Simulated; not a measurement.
# RaCl2 (CdI2 type): other levels of theory at one geometry

Task: rerun one cell of RaCl2 (CdI2 type) with changes to the functional and spin–orbit coupling, and weigh what each level gives against its time. The cell was built by placing the elements on the sites of a structure type; the runs don't test whether it is the stable form.

Method: DFT at several levels, plane waves, PAW.

8 further runs of the same task are left out: 1 that didn't finish, 7 set aside as unsound or not needed.

## 1. The system as given

It takes space group P-3m1 (No. 164, trigonal). The conventional cell has a = 4.962 Å, b = 4.962 Å, c = 7.280 Å, α = 90.00°, β = 90.00°, γ = 120.00°. Around Ra (site symmetry -3m) lie 6 Cl at 3.18 Å. Cl (site symmetry 3m) has 3 Ra at 3.18 Å as nearest neighbours.

As a file:

```
Ra Cl
1.0
     4.96171    0.00000    0.00000
    -2.48086    4.29697    0.00000
     0.00000    0.00000    7.27991
Ra Cl
1 2
Direct
  0.00000 0.00000 0.00000
  0.33333 0.66667 0.18977
  0.66667 0.33333 0.81023
```

An earlier run at PBE left this cell at 51.737 Å³/atom and -0.01 GPa (6×6×4 mesh), gap on the mesh 4.98 eV.

Levels to run: PBE+SOC; r²SCAN; PBEsol; LDA. Hardware: 2 threads of an x86-64 CPU, shared host.

## 2. PBE+SOC

The input, input.yaml:

```yaml
crystal:
  lattice:
    - [4.961713334, 0.0, 0.0]
    - [-2.480856667, 4.2969697936, 0.0]
    - [0.0, 0.0, 7.2799119293]
  atoms:
    - { symbol: Ra, position: [0.0, 0.0, 0.0] }
    - { symbol: Cl, position: [0.3333333333, 0.6666666667, 0.1897681485] }
    - { symbol: Cl, position: [0.6666666667, 0.3333333333, 0.8102318515] }
basis:
  ecutwfc: 600
  ecutrho_ratio: 5
kpoints:
  mp_grid: { grid: [6, 6, 4] }
hamiltonian:
  xc: pbe
scf:
  occupations: { method: gaussian, width: 0.05 }
output:
  forces: true
  stress: true
  eigenvalues: true
  populations: true
  dos: { projected: true, de: 0.02 }
magnetization:
  noncollinear: true
  spin_orbit: true
```

The log of the run:

```text
Warning: RAYON_NUM_THREADS=2 ignored (pool sized by the plan → 2); use --threads N
Engine: dft, x86_64-unknown-linux-gnu
Pseudopotentials: kind: paw_fr
Pseudopotential: Ra, paw, valence charge 20, recommended cutoff 540 eV (normal), Ra.paw
Pseudopotential: Cl, paw_fr, valence charge 7, recommended cutoff 420 eV (normal), Cl.paw#standard-fr
Functional definition: PBE
  parameter kappa = 0.804
  parameter beta = 0.06672455060314922
  exchange = pbe_x(kappa = kappa, mu = beta*pi^2/3)
  correlation = pbe_c(beta = beta)
non-collinear run that drives no moment, with spin-orbit: no starting moment large enough to seed its density (crystal.atoms[].spin), no starting occupations that ask for one, no magnetisation constraint and no magnetic field, so the semilocal B_xc is pinned to zero
Crystal: 3 atoms, lattice volume = 155.210 Å³
Basis set: ecut = 600 eV, 5177 PW (Γ), exchange–correlation on 90×90×144 points (8 copies of the dense FFT grid, shifted against one another)
Bands: 42, of which v1, the nominal top of the filled ones, is band 34 counted from 1 (33 counted from 0)
Symmetry: 12 space group operations + 12 with time reversal
Magnetic group: BNS 164.86 (UNI 1316), of the structure as read, at distance tolerance 5.4e-5 Å
k-points: 24 of 144
Projection manifold: j_resolved (fully-relativistic pseudo-atomic orbitals)
Non-local potential: Ra, projectors of the file, resolved by j, some branches' replaced by their own, l = 0: 3, l = 1: 6, l = 2: 6, l = 3: 6
Non-local potential: Cl, projectors of the file, l = 0: 2, l = 1: 4, l = 2: 4
PAW form: soft (Blöchl's): semilocal exchange-correlation on the pseudo side does not see the compensation charge
PAW one-centre angular grid: Ra, 590 points (default); XC on 96 Gauss nodes
PAW one-centre angular grid: Cl, 110 points (default); XC on 64 Gauss nodes
Initial density: superposition of atomic densities (chi_scale 0.1, normalization cell, long waves kept (reshape's long-wave potential 0.08 eV rms))
Initial wavefunctions: pseudopotential atomic-orbital guess
Functional: x = pbe(κ = 0.804, μ = 0.2195149727645171), c = pbe(β = 0.06672455060314922)
SCF iter   1: F=—  HF=-17532.055358 eV  |F-HF|=—  |Δ(HF+E_count)|=         —  Δρ=4.32e-2  dr2=7.71e0  dr2_m=0.00e0 (ungated)  ethr=3.10e-3  |M|=0.00e0 ∫|m|=0.00e0 μB  |m|>n=0.0e0 m-floor=0.0e0 τ_xc=0.0e0  β_m=0.30  ⟨swp⟩=16.0  Hψ=3508  notcnv=0
preconditioner: auto → Resta (q_TF=auto, 2.118 Å⁻¹)  ε∞=2.7  [insulator: Δε(μ)=3.859 eV  Ē_g=10.094 eV  σ=0.050 eV  W_gap=1.00  n_scr=22 (ndim 8)  ℏωp=13.3 eV  f_vac=0.277  D(μ)=0.00/eV (n_scr^D=0)  ε∞_Penn≈2.7]
spin=Noncollinear: Resta preconditioning applied to the charge; magnetization (m_x, m_y, m_z) channels mix plain (no charge-response kernel on spin).
SCF iter   2: F=—  HF=-17530.181029 eV  |F-HF|=—  |Δ(HF+E_count)|=    1.87e0  Δρ=2.30e-2  dr2=2.58e0  dr2_m=0.00e0 (ungated)  ethr=3.10e-3  |M|=0.00e0 ∫|m|=0.00e0 μB  |m|>n=0.0e0 m-floor=0.0e0 τ_xc=0.0e0  β_m=0.48  ⟨swp⟩=3.6  Hψ=1082  notcnv=0  defer=68
SCF iter   3: F=—  HF=-17529.186001 eV  |F-HF|=—  |Δ(HF+E_count)|=   9.95e-1  Δρ=6.63e-3  dr2=1.92e-1  dr2_m=0.00e0 (ungated)  ethr=3.10e-3  |M|=0.00e0 ∫|m|=0.00e0 μB  |m|>n=0.0e0 m-floor=0.0e0 τ_xc=0.0e0  β_m=0.69  ⟨swp⟩=6.1  Hψ=1023  notcnv=0  defer=68
SCF iter   4: F=—  HF=-17529.131742 eV  |F-HF|=—  |Δ(HF+E_count)|=   5.43e-2  Δρ=2.26e-3  dr2=1.36e-2  dr2_m=0.00e0 (ungated)  ethr=5.66e-4  |M|=0.00e0 ∫|m|=0.00e0 μB  |m|>n=0.0e0 m-floor=0.0e0 τ_xc=0.0e0  β_m=0.81  ⟨swp⟩=5.3  Hψ=1086  notcnv=0  defer=70
SCF iter   5: F=—  HF=-17529.133879 eV  |F-HF|=—  |Δ(HF+E_count)|=   2.14e-3  Δρ=4.97e-4  dr2=6.12e-4  dr2_m=0.00e0 (ungated)  ethr=3.99e-5  |M|=0.00e0 ∫|m|=0.00e0 μB  |m|>n=0.0e0 m-floor=0.0e0 τ_xc=0.0e0  β_m=0.90  ⟨swp⟩=3.3  Hψ=812  notcnv=0  defer=68
SCF iter   6: F=—  HF=-17529.134693 eV  |F-HF|=—  |Δ(HF+E_count)|=   8.14e-4  Δρ=1.37e-4  dr2=4.66e-5  dr2_m=0.00e0 (ungated)  ethr=1.80e-6  |M|=0.00e0 ∫|m|=0.00e0 μB  |m|>n=0.0e0 m-floor=0.0e0 τ_xc=0.0e0  β_m=0.95  ⟨swp⟩=2.5  Hψ=782  notcnv=0  defer=68
SCF iter   7: F=—  HF=-17529.134749 eV  |F-HF|=—  |Δ(HF+E_count)|=   5.57e-5  Δρ=2.98e-5  dr2=1.89e-6  dr2_m=0.00e0 (ungated)  ethr=1.37e-7  |M|=0.00e0 ∫|m|=0.00e0 μB  |m|>n=0.0e0 m-floor=0.0e0 τ_xc=0.0e0  β_m=0.97  ⟨swp⟩=2.1  Hψ=833  notcnv=0  defer=68
SCF iter   8: F=—  HF=-17529.134749 eV  |F-HF|=—  |Δ(HF+E_count)|=   3.95e-7  Δρ=9.33e-6  dr2=1.63e-7  dr2_m=0.00e0 (ungated)  ethr=5.55e-9  |M|=0.00e0 ∫|m|=0.00e0 μB  |m|>n=0.0e0 m-floor=0.0e0 τ_xc=0.0e0  β_m=0.93  ⟨swp⟩=2.3  Hψ=843  notcnv=0  defer=68
SCF iter   9: F=-17529.134749 eV  HF=-17529.134749 eV  |F-HF|=7.20e-10  |Δ(HF+E_count)|=   3.09e-8  Δρ=1.35e-6  dr2=5.20e-9  dr2_m=0.00e0 (ungated)  ethr=2.94e-10  |M|=0.00e0 ∫|m|=0.00e0 μB  |m|>n=0.0e0 m-floor=0.0e0 τ_xc=0.0e0  ⟨swp⟩=17.7  Hψ=3277  notcnv=0
SCF 1 converged in 9 iterations: F = -17529.134749 eV  dr2 = 5.20e-9
SCF converged after 9 iterations
Magnetization: |M| = 0.0000 μB,  M = (+0.0000, +0.0000, +0.0000) μB
Absolute magnetization: 0.0000 μB (∫|m|)
  site 0: m = (+0.0000, +0.0000, +0.0000) μB, |m| = 0.0000 μB  (R = 1.31 Å)
  site 1: m = (+0.0000, +0.0000, +0.0000) μB, |m| = 0.0000 μB  (R = 1.31 Å)
  site 2: m = (+0.0000, +0.0000, +0.0000) μB, |m| = 0.0000 μB  (R = 1.31 Å)
Free energy (F): -17529.134749 eV
Harris-Foulkes:  -17529.134749 eV  (|F-HF|=7.20e-10)
Internal energy: -17529.134749 eV  (E = F + TS)
E sigma→0 (E₀):  -17529.134749 eV
Fermi energy:    2.430131 eV
--- Per-component energies (eV) ---
  E_band       = -767.325011
  E_kinetic    = 648.568486
  E_local      = -5163.822268  (includes V_loc(G=0)·N_el)
  E_nonlocal   = 546.596839
  E_hartree    = 2030.673133
  E_xc         = -814.689940
  E_vxc        = -440.899964  (∫ρ·V_xc dr)
  E_paw        = -12748.786157  (= ΣΔE_a)
  E_vpaw       = -419.111938  (= ΣTr[D̂ρ^β])
  E_aug_tail   = 0.000236  (compensation charges beyond the density's cutoff)
  E_ewald      = -2027.675079
  E_smearing   = -0.000000  (= −TS)
  E_closure    = 0.000000  (closes the sum)
  Σ components = -17529.134749   (vs F -17529.134749, Δ=0.00e0)
--- Forces (eV/Å), atoms counted from 1 ---
  atom   1  Ra     0.00000000     0.00000000     0.00000000
  atom   2  Cl     0.00000000     0.00000000    -0.00152354
  atom   3  Cl     0.00000000    -0.00000000     0.00152354
  max |Σ_I F_I| component: 5.78e-19 eV/Å
--- Stress (GPa, compression-positive) ---
       -0.050243       0.000000       0.000000
        0.000000      -0.050243      -0.000000
        0.000000       0.000000      -0.042491
  P = ⅓ Tr σ = -0.0477 GPa (-0.477 kbar)
--- Band table (eV; the first three rows and the last of 24) ---
  k-point 0: bands = ["-63.8851", "-63.8851", "-63.8623", "-63.8623", "-58.3422", "-58.3422", "-58.3308", "-58.3308", "-58.3110", "-58.3110", "-26.5987", "-26.5987", "-12.8077", "-12.8077", "-12.2489", "-12.2489", "-11.9747", "-11.9747", "-7.0662", "-7.0662", "-6.9843", "-6.9843", "-1.0630", "-1.0630", "-0.9957", "-0.9957", "-0.9200", "-0.9200", "-0.2843", "-0.2843", "-0.0913", "-0.0913", "-0.0576", "-0.0576", "4.9128", "4.9128", "6.7758", "6.7758", "6.7803", "6.7803", "7.6922", "7.6922"]
  k-point 1: bands = ["-63.8851", "-63.8851", "-63.8623", "-63.8623", "-58.3422", "-58.3422", "-58.3308", "-58.3308", "-58.3110", "-58.3110", "-26.5987", "-26.5987", "-12.8084", "-12.8084", "-12.2466", "-12.2466", "-11.9764", "-11.9764", "-7.0662", "-7.0662", "-6.9844", "-6.9844", "-1.0573", "-1.0573", "-0.9927", "-0.9927", "-0.8819", "-0.8819", "-0.2944", "-0.2944", "-0.1505", "-0.1505", "-0.0626", "-0.0626", "5.2070", "5.2070", "6.7505", "6.7505", "6.7556", "6.7556", "7.3271", "7.3271"]
  k-point 2: bands = ["-63.8851", "-63.8851", "-63.8623", "-63.8623", "-58.3422", "-58.3422", "-58.3308", "-58.3308", "-58.3110", "-58.3110", "-26.5987", "-26.5987", "-12.8091", "-12.8091", "-12.2443", "-12.2443", "-11.9782", "-11.9782", "-7.0661", "-7.0661", "-6.9846", "-6.9846", "-1.0522", "-1.0522", "-0.9897", "-0.9897", "-0.8352", "-0.8352", "-0.3131", "-0.3131", "-0.2082", "-0.2082", "-0.0676", "-0.0676", "5.7409", "5.7409", "6.5607", "6.5607", "6.7259", "6.7259", "6.7328", "6.7328"]
  k-point 23: bands = ["-63.8851", "-63.8851", "-63.8623", "-63.8623", "-58.3422", "-58.3422", "-58.3308", "-58.3308", "-58.3109", "-58.3109", "-26.5875", "-26.5875", "-12.9874", "-12.9874", "-12.2854", "-12.2854", "-11.8660", "-11.8660", "-7.1805", "-7.1805", "-7.0789", "-7.0789", "-0.9978", "-0.9978", "-0.6819", "-0.6819", "-0.4683", "-0.4683", "-0.2819", "-0.2819", "-0.2550", "-0.2550", "-0.1568", "-0.1568", "6.7938", "6.7938", "6.8523", "6.8523", "6.9826", "6.9826", "8.0315", "8.0315"]
--- Löwdin populations: 3 sites ---
  site symbol       q [e]
     0     Ra     18.2740
     1     Cl      7.7621
     2     Cl      7.7621
  spilling = 0.005935 (of n_electrons = 34.000000)
```

Run time: 52 s. Hardware: 2 threads of an x86-64 CPU, shared host; peak memory 1.8 GiB.

Read off: volume 51.737 Å³/atom, pressure -0.05 GPa, mesh gap 4.97 eV.

The density of states, summed over windows 1 eV wide (valence-band top at zero):

| from | to | total | Cl 3p | Ra 6p | Ra 7s |
| --- | --- | --- | --- | --- | --- |
| -7 | -6 | 1.18 | 0.04 | 1.11 | 0.00 |
| -6 | -5 | 0.00 | 0.00 | 0.00 | 0.00 |
| -5 | -4 | 0.00 | 0.00 | 0.00 | 0.00 |
| -4 | -3 | 0.00 | 0.00 | 0.00 | 0.00 |
| -3 | -2 | 0.00 | 0.00 | 0.00 | 0.00 |
| -2 | -1 | 1.37 | 1.22 | 0.00 | 0.12 |
| -1 | 0 | 10.63 | 10.20 | 0.19 | 0.05 |
| 0 | 1 | 0.00 | 0.00 | 0.00 | 0.00 |
| 1 | 2 | 0.00 | 0.00 | 0.00 | 0.00 |
| 2 | 3 | 0.00 | 0.00 | 0.00 | 0.00 |
| 3 | 4 | 0.00 | 0.00 | 0.00 | 0.00 |
| 4 | 5 | 0.00 | 0.00 | 0.00 | 0.00 |
| 5 | 6 | 0.47 | 0.01 | 0.00 | 0.29 |

Below -7 eV the file holds 2.8 more states, down to its end at -8 eV.

## 3. r²SCAN

Edit input.yaml of step 2 so:

```diff
@@ -15,3 +15,3 @@
 hamiltonian:
-  xc: pbe
+  xc: r2scan
 scf:
@@ -23,5 +23 @@
   populations: true
-  dos: { projected: true, de: 0.02 }
-magnetization:
-  noncollinear: true
-  spin_orbit: true
```

The log of the run, cut to the lines that bear on the results:

```text
Warning: RAYON_NUM_THREADS=2 ignored (pool sized by the plan → 2); use --threads N
[...]
Pseudopotentials: kind: paw
Pseudopotential: Ra, paw, valence charge 20, recommended cutoff 540 eV (normal), Ra.paw
Pseudopotential: Cl, paw, valence charge 7, recommended cutoff 500 eV (meta_gga), Cl.paw
Functional definition: r2SCAN
[...]
Crystal: 3 atoms, lattice volume = 155.210 Å³
Basis set: ecut = 600 eV, 5177 PW (Γ), exchange–correlation on 180×180×288 points (64 copies of the dense FFT grid, shifted against one another)
Bands: 21, of which v1, the nominal top of the filled ones, is band 17 counted from 1 (16 counted from 0)
Symmetry: 12 space group operations
Space group: P-3m1 (ITA 164), of the structure as read, at distance tolerance 5.4e-5 Å
k-points: 24 of 144
[...]
SCF iter   1: F=—  HF=-17545.251375 eV  |F-HF|=—  |Δ(HF+E_count)|=         —  Δρ=4.20e-2  dr2=6.88e0  dr2_τ=5.49e-2  ethr=3.10e-3  ⟨swp⟩=12.7  Hψ=3839  notcnv=0
[...]
SCF iter   8: F=-17542.626340 eV  HF=-17542.626340 eV  |F-HF|=2.09e-7  |Δ(HF+E_count)|=   2.23e-6  Δρ=4.81e-6  dr2=5.59e-8  dr2_τ=3.45e-9  ethr=2.94e-10  ⟨swp⟩=12.0  Hψ=3904  notcnv=0
[...]
SCF converged after 8 iterations
Free energy (F): -17542.626340 eV
[...]
E sigma→0 (E₀):  -17542.626340 eV
Fermi energy:    2.427129 eV
[...]
--- Forces (eV/Å), atoms counted from 1 ---
  atom   1  Ra    -0.00000000    -0.00000000     0.00000000
  atom   2  Cl     0.00000000     0.00000000    -0.02303180
  atom   3  Cl     0.00000000    -0.00000000     0.02303180
[...]
--- Stress (GPa, compression-positive) ---
       -0.097068       0.000000       0.000000
        0.000000      -0.097068       0.000000
        0.000000       0.000000      -0.147873
  P = ⅓ Tr σ = -0.1140 GPa (-1.140 kbar)
--- Band table (eV; the first three rows and the last of 24) ---
[... band rows left out ...]
[...]
--- Löwdin populations: 3 sites ---
  site symbol       q [e]
     0     Ra     18.2603
     1     Cl      7.7773
     2     Cl      7.7773
  spilling = 0.005445 (of n_electrons = 34.000000)
```

Run time: 19 s. Hardware: 2 threads of an x86-64 CPU, shared host; peak memory 1.3 GiB.

This gives: volume 51.737 Å³/atom, pressure -0.11 GPa, mesh gap 5.71 eV.

## 4. PBEsol

Edit input.yaml of step 3 so:

```diff
@@ -15,3 +15,3 @@
 hamiltonian:
-  xc: r2scan
+  xc: pbesol
 scf:
```

The log of the run, cut to the lines that bear on the results:

```text
Warning: RAYON_NUM_THREADS=2 ignored (pool sized by the plan → 2); use --threads N
[...]
Pseudopotentials: kind: paw
Pseudopotential: Ra, paw, valence charge 20, recommended cutoff 540 eV (normal), Ra.paw
Pseudopotential: Cl, paw, valence charge 7, recommended cutoff 420 eV (normal), Cl.paw
Functional definition: PBEsol
[...]
Crystal: 3 atoms, lattice volume = 155.210 Å³
Basis set: ecut = 600 eV, 5177 PW (Γ), exchange–correlation on 90×90×144 points (8 copies of the dense FFT grid, shifted against one another)
Bands: 21, of which v1, the nominal top of the filled ones, is band 17 counted from 1 (16 counted from 0)
Symmetry: 12 space group operations
Space group: P-3m1 (ITA 164), of the structure as read, at distance tolerance 5.4e-5 Å
k-points: 24 of 144
[...]
SCF iter   1: F=—  HF=-17317.422482 eV  |F-HF|=—  |Δ(HF+E_count)|=         —  Δρ=4.74e-2  dr2=9.18e0  ethr=3.10e-3  ⟨swp⟩=11.8  Hψ=3709  notcnv=0
[...]
SCF iter   9: F=-17314.090930 eV  HF=-17314.090930 eV  |F-HF|=5.23e-9  |Δ(HF+E_count)|=   3.55e-7  Δρ=1.29e-6  dr2=2.99e-9  ethr=2.94e-10  ⟨swp⟩=10.4  Hψ=3421  notcnv=0
[...]
SCF converged after 9 iterations
Free energy (F): -17314.090930 eV
[...]
E sigma→0 (E₀):  -17314.090930 eV
Fermi energy:    2.383798 eV
[...]
--- Forces (eV/Å), atoms counted from 1 ---
  atom   1  Ra     0.00000000    -0.00000000     0.00000000
  atom   2  Cl    -0.00000000     0.00000000    -0.17487731
  atom   3  Cl     0.00000000    -0.00000000     0.17487731
[...]
--- Stress (GPa, compression-positive) ---
       -1.069365       0.000000       0.000000
        0.000000      -1.069365      -0.000000
        0.000000       0.000000      -0.524082
  P = ⅓ Tr σ = -0.8876 GPa (-8.876 kbar)
--- Band table (eV; the first three rows and the last of 24) ---
[... band rows left out ...]
[...]
--- Löwdin populations: 3 sites ---
  site symbol       q [e]
     0     Ra     18.2815
     1     Cl      7.7525
     2     Cl      7.7525
  spilling = 0.006278 (of n_electrons = 34.000000)
```

Run time: 11 s. Hardware: 2 threads of an x86-64 CPU, shared host; peak memory 0.76 GiB.

Read off: volume 51.737 Å³/atom, pressure -0.89 GPa, mesh gap 4.98 eV.

(Continued in part 2 of 2.)
